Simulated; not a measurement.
# CH4N2OSi: ladder of methods at one geometry from a Python script

How do the methods compare on CH4N2OSi, in result and in cost? The task is a ladder of methods at one geometry, for CH4N2OSi. SMILES: NC1=N[SiH]1O.

All numbers are computed with an electronic-structure code, driven from Python. The levels of theory stand in the script.

## Step 1: Starting point

Bond lengths: N1–C2 1.328 Å, C2–N3 1.258 Å, C2–Si4 1.698 Å, N3–Si4 1.761 Å, Si4–O5 1.707 Å, N1–H6 1.042 Å, N1–H7 1.036 Å, Si4–H8 1.461 Å, O5–H9 0.948 Å. Angles: N1–C2–N3 137.5°, N1–C2–Si4 151.1°, N3–C2–Si4 71.3°, C2–N1–H6 113.7°, C2–N1–H7 116.8°, H6–N1–H7 108.3°, C2–N3–Si4 66.0°, C2–Si4–N3 42.6°, C2–Si4–O5 120.4°, C2–Si4–H8 122.5°, N3–Si4–O5 98.5°, N3–Si4–H8 107.4°, O5–Si4–H8 110.1°, Si4–O5–H9 106.3°.

No structure file is read: the coordinates are typed or built in the script.

## Step 2: The code

ch4n2osi.py

```python
'''CH4N2OSi at several levels of theory.'''

from pathlib import Path

import dft as az
import numpy as np

GEOMETRY = '''
N     0.63530    1.00190    1.48460
C     0.38700    0.22960    0.43280
N     0.84390    0.06990   -0.72870
Si   -0.43280   -1.06420   -0.30030
O    -1.47150   -0.78700   -1.62630
H     1.16780    1.86660    1.25230
H    -0.17680    1.26840    2.07030
H     0.13240   -2.40880   -0.37930
H    -0.99690   -0.22270   -2.22240
'''


def main() -> None:
    system = az.Crystal.molecule()
    for line in GEOMETRY.strip().splitlines():
        symbol, *xyz = line.split()
        system = system.atom(symbol, [float(v) for v in xyz])

    setup = system.calculation().basis(gaussian='def2-SVP')

    print('functional    E (Ha)        dipole (D)   HOMO (eV)  LUMO (eV)')
    for name in ['b3lyp', 'r2scan', 'lc_wpbe', 'cam_b3lyp', 'hf']:
        report = setup.functional(name).forces().orbitals().run(runs_dir='runs').report
        lines = Path(report['orbitals_path']).read_text().splitlines()
        field_of = lambda key: [line.split('=')[1].strip() for line in lines if line.startswith(key)]
        orbitals = [(27.211386 * float(e), s, float(n)) for e, s, n in zip(field_of('Ene='), field_of('Spin='), field_of('Occup='))]
        homo = max(e for e, _, n in orbitals if n > 0.5)
        lumo = min(e for e, _, n in orbitals if n < 0.5)
        dipole = 4.803205 * np.linalg.norm(report['charge_distribution']['dipole_moment_e_ang'])
        print(f'{name:10s} {report["free_energy_ev"] / 27.211386246:14.6f} {dipole:9.3f} {homo:11.3f} {lumo:10.3f}')


if __name__ == '__main__':
    main()
```

## Step 3: The calls as engine input

The package turns the script's settings into the engine's input (first run):

```yaml
crystal:
  periodic: [false, false, false]
  atoms:
    - { symbol: "N", position_ang: [0.6353, 1.0019, 1.4846] }
    - { symbol: C, position_ang: [0.387, 0.2296, 0.4328] }
    - { symbol: "N", position_ang: [0.8439, 0.0699, -0.7287] }
    - { symbol: Si, position_ang: [-0.4328, -1.0642, -0.3003] }
    - { symbol: O, position_ang: [-1.4715, -0.787, -1.6263] }
    - { symbol: H, position_ang: [1.1678, 1.8666, 1.2523] }
    - { symbol: H, position_ang: [-0.1768, 1.2684, 2.0703] }
    - { symbol: H, position_ang: [0.1324, -2.4088, -0.3793] }
    - { symbol: H, position_ang: [-0.9969, -0.2227, -2.2224] }
basis:
  gaussian:
    orbitals: def2-SVP
hamiltonian:
  xc: b3lyp
output:
  orbitals: {}
  forces: true
```

## Step 4: Running it

Command:

```console
> python ch4n2osi.py
```

Standard output:

```text
functional    E (Ha)        dipole (D)   HOMO (eV)  LUMO (eV)
b3lyp         -514.455051     3.258      -6.360     -1.171
r2scan        -514.296194     3.348      -5.628     -1.604
lc_wpbe       -514.202247     3.245      -9.189      1.229
cam_b3lyp     -514.345762     3.240      -7.875      0.104
hf            -512.581743     3.332      -9.626      2.127
```

Wall time 19 s (1 thread of Arm Neoverse V1, shared host); peak memory 0.27 GiB.

## Step 5: What changed from run to run

The engine's inputs for some of the other runs:

Run 3, against run 1:

```diff
@@ -17 +17 @@
-  xc: b3lyp
+  xc: lc_wpbe
```

Run 4, against run 1:

```diff
@@ -17 +17 @@
-  xc: b3lyp
+  xc: cam_b3lyp
```

Run 5, against run 1:

```diff
@@ -17 +17 @@
-  xc: b3lyp
+  xc: hf
```

## Step 6: The runs side by side

From the records of these 5 runs:

```csv
run,functional,energy (eV),SCF cycles,CPU time (s)
1,b3lyp,-13999.0351,18,3.7
2,r2scan,-13994.7124,19,5.7
3,lc_wpbe,-13992.1560,18,3.5
4,cam_b3lyp,-13996.0612,19,4.2
5,hf,-13948.0598,13,1.5
```

Totals under unlike functionals or potentials can't be compared directly.

The fields below are those of run 1.

## Step 7: Pictures from the orbitals

The fields below are evaluated on a grid from the run's orbitals.

Frontier orbitals at B3LYP/def2-SVP, with the share of their density that lies nearest to each atom:

```csv
orbital,energy (eV),lies on
HOMO,-6.36,N3 44 %; Si4 22 %; C2 14 %
LUMO,-1.17,Si4 44 %; H8 17 %; C2 14 %
```

ELF in a plane through or near 5 of the atoms.

Ten even steps from '0' (0.00) to '9' (1.00):
```
0000000000000000000000000000
0000000000000000000000000000
0000000000000000001000000000
0000000000000000368751000000
0000000000000001799996200000
0000001320000113999998500000
0000026884113323899996200000
0000047997336741137851000000
0000036888756842661210000000
0000014623842451521554310000
0000025766863553126776520000
0000036776555532126776420000
0000034542113310028985210000
0000001110000100028984100000
0000000000000000016763000000
0000000000000000000100000000
0000000000000000000000000000
0000000000000000000000000000
0000000000000000000000000000
0000000000000000000000000000
```
The map spans 10.1 Å across and 8.7 Å up, centred on the molecule. Atoms in the plane (x, y in Å): N1 (-1.9, 0.2), C2 (-0.6, 0.2), Si4 (1.0, 0.6), H8 (1.7, 1.7), H9 (2.1, -1.3).

On the surface of density 0.002 e/bohr³ the electrostatic potential runs from -1.71 V near N3 to 2.09 V near H7.

## Step 8: Summary of results

| quantity | value |
| --- | --- |
| runs compared | 5 |
| HOMO-LUMO gap of the mean field (B3LYP/def2-SVP) | 5.19 eV |

What this shows: All 5 runs converged (13 to 19 cycles). Caveats:
- The geometry is a force-field or estimated start, not a minimum of this method, and the basis set is short of its limit. A lower total doesn't mark the better method: functionals have no common bound, and MP2 and coupled cluster aren't variational.
- b3lyp holds the VWN-RPA fit, as in Gaussian; the form of ORCA and Turbomole is b3lyp5.
- Levels such as HOMO and LUMO are orbital energies: with these approximate functionals they aren't the ionisation energy and electron affinity, and their gap isn't the fundamental gap.
